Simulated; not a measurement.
# Te2Ru: the cost of one run

Program: an electronic-structure code. Level of theory: DFT r2SCAN, scalar-relativistic, plane waves, PAW. These are calculated values, not measurements.

**1. The structure to begin with**

Symmetry: Pnnm, No. 58, orthorhombic system. Conventional cell: a = 5.292 Å, b = 6.404 Å, c = 4.012 Å, α = 90.00°, β = 90.00°, γ = 90.00°. Te (site symmetry m) has 3 Ru at 2.62 to 2.64 Å and 1 Te at 2.86 Å as nearest neighbours. Around Ru (site symmetry 2/m) lie 6 Te at 2.62 to 2.64 Å.

As a file:

```cif
data_structure
_symmetry_space_group_name_H-M 'P 1'
_symmetry_Int_Tables_number 1
_cell_length_a 5.2915
_cell_length_b 6.4043
_cell_length_c 4.0118
_cell_angle_alpha 90.000
_cell_angle_beta 90.000
_cell_angle_gamma 90.000
_cell_volume 135.95
loop_
_atom_site_label
_atom_site_type_symbol
_atom_site_fract_x
_atom_site_fract_y
_atom_site_fract_z
_atom_site_occupancy
Te1 Te 0.21810 0.36760 0.00000 1
Te2 Te 0.78190 0.63240 0.00000 1
Te3 Te 0.71810 0.13240 0.50000 1
Te4 Te 0.28190 0.86760 0.50000 1
Ru1 Ru 0.00000 0.00000 0.00000 1
Ru2 Ru 0.50000 0.50000 0.50000 1
```

The structure comes from the Crystallography Open Database.

(A quick probe on a coarse mesh, which set the mesh and smearing, is not shown.)

**3. The relaxation**

Input file input.yaml:

```yaml
crystal:
  lattice:
    - [5.2915, 0.0, 0.0]
    - [0.0, 6.4043, 0.0]
    - [0.0, 0.0, 4.0118]
  atoms:
    - { symbol: Te, position: [0.2181, 0.3676, 0.0] }
    - { symbol: Te, position: [0.7819, 0.6324, 0.0] }
    - { symbol: Te, position: [0.7181, 0.1324, 0.5] }
    - { symbol: Te, position: [0.2819, 0.8676, 0.5] }
    - { symbol: Ru, position: [0.0, 0.0, 0.0] }
    - { symbol: Ru, position: [0.5, 0.5, 0.5] }
basis:
  ecutwfc: 500
kpoints:
  mp_grid: { grid: [6, 4, 8] }
hamiltonian:
  xc: r2scan
scf:
  occupations: { method: gaussian, width: 0.02 }
output:
  forces: true
  stress: true
  eigenvalues: true
relax:
  adjacent_minimum: "off"
  f_tol: 0.005
  max_steps: 80
  cell: { stress_tol: 0.05 }
```

Launch:

```
> dft run input.yaml --threads 1 --pin off --max-ram 2560MiB --backend cpu --events-out ev --progress --plain --runs-dir out
```

**Question.** How long does this run take on 1 thread of AMD EPYC 7R43 (Zen 3), shared host, and how much memory does it need?

About 4.6 min, with a peak of 0.96 GiB.
